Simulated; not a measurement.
# C2H4GaIO: the cost of one run

Computed with an electronic-structure code, Gaussian basis. Level: the settings change from run to run.

1 further run of the same task is left out (for a known fault of the program). Runs told in other sessions of the task aren't counted.

### Step 1. The geometry

The structure was relaxed beforehand with PBE0-D4 in a triple-zeta def2 set. I takes a core potential in def2 sets; no spin-orbit term is included.

SMILES `[I][GaH][CH]1CO1`, 9 atoms, charge 0, spin multiplicity 1.

Atoms are counted from 1 here; the program's logs count them from 0.

Bond lengths: I1–Ga2 2.492 Å, Ga2–C3 1.965 Å, Ga2–H6 1.560 Å, C3–C4 1.472 Å, C3–O5 1.433 Å, C3–H7 1.090 Å, C4–O5 1.405 Å, C4–H8 1.088 Å, C4–H9 1.088 Å. Angles: I1–Ga2–C3 113.7°, I1–Ga2–H6 117.3°, C3–Ga2–H6 129.0°, Ga2–C3–C4 120.3°, Ga2–C3–O5 116.0°, Ga2–C3–H7 118.8°, C4–C3–O5 57.8°, C4–C3–H7 115.8°, O5–C3–H7 113.1°, C3–C4–O5 59.7°, C3–C4–H8 118.5°, C3–C4–H9 119.8°, O5–C4–H8 115.3°, O5–C4–H9 115.3°, H8–C4–H9 115.9°, C3–O5–C4 62.5°.

### Step 2. rPW86-PBE/def2-mTZVP

Set apart from the defaults: D4 dispersion, relativity set to none.

in.yaml

```yaml
crystal:
  periodic: [false, false, false]
  atoms:
    - {symbol: I, position_ang: [-2.364780, 1.903665, -0.353094]}
    - {symbol: Ga, position_ang: [0.068466, 1.626631, 0.108374]}
    - {symbol: C, position_ang: [0.710518, -0.216400, -0.123718]}
    - {symbol: C, position_ang: [-0.189899, -1.353916, 0.127893]}
    - {symbol: O, position_ang: [0.106545, -0.961843, -1.187934]}
    - {symbol: H, position_ang: [0.862264, 2.894514, 0.550386]}
    - {symbol: H, position_ang: [1.775748, -0.419662, -0.010868]}
    - {symbol: H, position_ang: [0.244759, -2.300563, 0.440552]}
    - {symbol: H, position_ang: [-1.213612, -1.172426, 0.448398]}
basis:
  gaussian: {orbitals: def2-mTZVP}
hamiltonian: {xc: {name: rPW86-PBE}, dispersion: d4, pseudopotentials: {relativity: none}}
```

On the command line:

```console
> dft run in.yaml --threads 4 --pin off --events-out ev --progress --plain --max-ram 10444MiB
```

Q: Estimate wall time and peak memory on 4 threads of Arm Neoverse V1, shared host.

About 3.9 s, with a peak of 0.26 GiB.
